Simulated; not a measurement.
# PdWSe4: what a guessed cell relaxes into, part 3 of 4

Where does this trial cell of PdWSe4 go when cell and atoms are let free?

DFT PBE, scalar-relativistic, plane waves, PAW. The steps go on from the part before.

### Step 5. Spin check on a coarse mesh

The input, input.yaml:

```yaml
crystal:
  lattice:
    - [0.0, 5.5558215959, 5.5558215959]
    - [5.5558215959, 0.0, 5.5558215959]
    - [5.5558215959, 5.5558215959, 0.0]
  atoms:
    - { symbol: Pd, position: [0.75, 0.75, 0.75], spin: 1.0 }
    - { symbol: W, position: [0.5, 0.5, 0.5] }
    - { symbol: Se, position: [0.6207156333, 0.1378531001, 0.6207156333] }
    - { symbol: Se, position: [0.6207156333, 0.6207156333, 0.6207156333] }
    - { symbol: Se, position: [0.1378531001, 0.6207156333, 0.6207156333] }
    - { symbol: Se, position: [0.6207156333, 0.6207156333, 0.1378531001] }
basis:
  ecutwfc: 420
kpoints:
  mp_grid: { grid: [4, 4, 4] }
hamiltonian:
  xc: pbe
scf:
  occupations: { method: gaussian, width: 0.1 }
  lower_state_search: "off"
output:
  forces: true
  stress: true
  eigenvalues: true
  populations: true
magnetization:
  spin_polarized: true
```

Run with:

```bash
$ dft run input.yaml --threads 1 --pin off --max-ram 2560MiB --backend cpu --events-out ev --progress --plain --runs-dir out
```

What it wrote (excerpt; [...] marks lines left out):

```text
[...]
SCF converged after 18 iterations
Magnetization: 1.9977 μB (48.9989 up, 47.0011 down)
Absolute magnetization: 2.2446 μB (∫|ρ↑−ρ↓|, with the PAW one-centre terms)
Spin contamination: 0.0138 ħ² per cell (⟨S²⟩ above its minimum at these occupations)
[...]
       -0.000000       0.000000      -0.165168
  P = ⅓ Tr σ = -0.1652 GPa (-1.652 kbar)
--- Band table (eV; the first three rows and the last of 16) ---
[...]
--- Löwdin populations: 6 sites ---
  site symbol       q [e]    m [muB]
     0     Pd     17.1687     0.5000
     1      W     13.3066    -0.1387
     2     Se     16.2926     0.4103
     3     Se     16.2926     0.4103
     4     Se     16.2926     0.4103
     5     Se     16.2926     0.4103
  spilling = 0.003690 (of n_electrons = 96.000000)
```

Run time: 93 s. Hardware: 1 thread of Intel Xeon at 2.50GHz (Skylake/Cascade Lake), shared host; peak memory 0.72 GiB.

Site by site:

| atom | moment in the atom's sphere (μB) | Löwdin electrons |
| --- | --- | --- |
| Pd1 | 0.55 | 17.17 |
| W2 | -0.06 | 13.31 |
| Se3 | 0.20 | 16.29 |
| Se4 | 0.20 | 16.29 |
| Se5 | 0.20 | 16.29 |
| Se6 | 0.20 | 16.29 |

The Löwdin counts miss 0.35 of the 96 electrons, which the atomic orbitals do not span, so they are no charges.

The same cell is solved with trial moments on Pd. The largest site moment that stays is 0.55 μB and the cell's total 2.00 μB. The workflow keeps spin only above 0.25 μB on a site, so spin is kept from here on.

[end of part 3 of 4]
